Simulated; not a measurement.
**RPA@PBE/def2-TZVPPD (core potential) run of InCl (SMILES [Cl][In])**

Aim: the vertical singlet–triplet gap of InCl at RPA@PBE/def2-TZVPPD (core potential), from 2 runs. 

The calculation is run with an electronic-structure code.

26 further runs of the same task are left out: 26 set aside as unsound or not needed.

### Step 1. The system as given

InCl: 2 atoms, total charge 0, spin state singlet. SMILES: `[Cl][In]`. The shape is that of a PBE0-D4/def2-TZVP optimisation.

Bond lengths: Cl1–In2 2.414 Å.

### Step 2. A single-point energy at RPA@PBE/def2-TZVPPD (core potential)

File input.yaml:

```yaml
crystal:
  periodic: [false, false, false]
  atoms:
    - {symbol: Cl, position_ang: [0.000000, -0.000000, -0.013930]}
    - {symbol: In, position_ang: [-0.000000, 0.000000, 2.399590]}
basis:
  gaussian: {orbitals: def2-TZVPPD.json}
total_charge: 0
hamiltonian: {xc: pbe}
correlation: {method: rpa, frozen_orbitals: {Cl: 5, In: 4}}
accuracy: high
```

The basis set def2-TZVPPD is read from a file made from the Basis Set Exchange's data (not shown).

The run is started by

```sh
dft run input.yaml --threads 1 --pin off --max-ram 3480MiB --events-out events.jsonl --progress --plain --runs-dir runs
```

The log of the run:

```text
Warning: RAYON_NUM_THREADS=1 ignored (pool sized by the plan → 1); use --threads N
Functional definition: PBE
  name "PBE"
  parameter kappa = 0.804
  parameter beta = 0.06672455060314922
  exchange = pbe_x(kappa = kappa, mu = beta*pi^2/3)
  correlation = pbe_c(beta = beta)
1648 factors; integrals over basis functions are off by at most 3.5e-9 eV
mean field evaluation 1: about -17692.7390 eV, gradient 2.2e1 eV
mean field evaluation 2: about -17692.7384 eV, gradient 2.2e1 eV
mean field evaluation 4: about -17694.1053 eV, gradient 6.1e0 eV
mean field evaluation 8: about -17694.1866 eV, gradient 2.7e-1 eV
mean field evaluation 16: about -17694.1869 eV, gradient 2.6e-6 eV
mean field evaluation 32: about -17694.1869 eV, gradient 2.1e-8 eV
mean field -17694.18685271 eV, -650.2493732866 hartree, gradient 2.1e-8 eV, S^2 0.000000; 1 other end points of the search recorded, 0 dependent functions left out
9 core orbitals not correlated: weight in the atoms' cores, before any rotation towards them, 1.000 or more for the frozen orbitals, at most 0.000 for the correlated occupied ones
reference -17654.28772869 eV, -648.7831075235 hartree; 10, 10 occupied and 88, 88 virtual orbitals, 1648 factors
Total energy: -17672.69895918 eV, -649.4597077642 hartree
```

It took 12 s on 1 thread of Arm Neoverse V1, shared host; peak memory 0.34 GiB.

### Step 3. The triplet at the same level

File molecule.yaml:

```yaml
basis:
  gaussian: {orbitals: def2-TZVPPD.json}
crystal:
  periodic: [false, false, false]
  atoms:
    - {symbol: Cl, position_ang: [0.000000, -0.000000, -0.013930]}
    - {symbol: In, position_ang: [-0.000000, 0.000000, 2.399590]}
accuracy: high
total_charge: 0
correlation: {method: rpa, frozen_orbitals: {Cl: 5, In: 4}}
magnetization: {spin_polarized: true, initial_magnetization: 2}
hamiltonian: {xc: pbe}
```

The basis set def2-TZVPPD is read from a file made from the Basis Set Exchange's data (not shown).

The run is started by

```sh
dft run molecule.yaml --threads 1 --pin off --max-ram 3480MiB --events-out events.jsonl --progress --plain --runs-dir runs
```

The log of the run, cut to the lines that bear on the results:

```text
Warning: RAYON_NUM_THREADS=1 ignored (pool sized by the plan → 1); use --threads N
[... 2 set-up lines as earlier in the session ...]
[...]
1648 factors; integrals over basis functions are off by at most 3.5e-9 eV
[...]
mean field -17690.64554933 eV, -650.1192327877 hartree, gradient 1.7e-8 eV, S^2 2.002511; 7 other end points of the search recorded, 0 dependent functions left out
9 core orbitals not correlated: weight in the atoms' cores, before any rotation towards them, 1.000 or more for the frozen orbitals, at most 0.000 for the correlated occupied ones
reference -17651.49702353 eV, -648.6805510003 hartree; 11, 9 occupied and 87, 89 virtual orbitals, 1648 factors
Total energy: -17669.30990222 eV, -649.3351622183 hartree
```

Wall time 47 s (1 thread of Arm Neoverse V1, shared host); peak memory 0.45 GiB.

### Step 4. Outcome

Level: RPA@PBE/def2-TZVPPD (core potential), 9 core orbitals frozen.

```
                                        quantity          value
                           singlet: total energy  -649.45971 Eh
       singlet: RPA correlation energy (valence)     -676.6 mEh
                           triplet: total energy  -649.33516 Eh
       triplet: RPA correlation energy (valence)     -654.6 mEh
      triplet: ⟨S²⟩ of the reference determinant          2.003
vertical energy of the triplet above the singlet       3.389 eV
```

In words: At this shape the triplet lies 3.39 eV (327 kJ/mol) above the singlet.
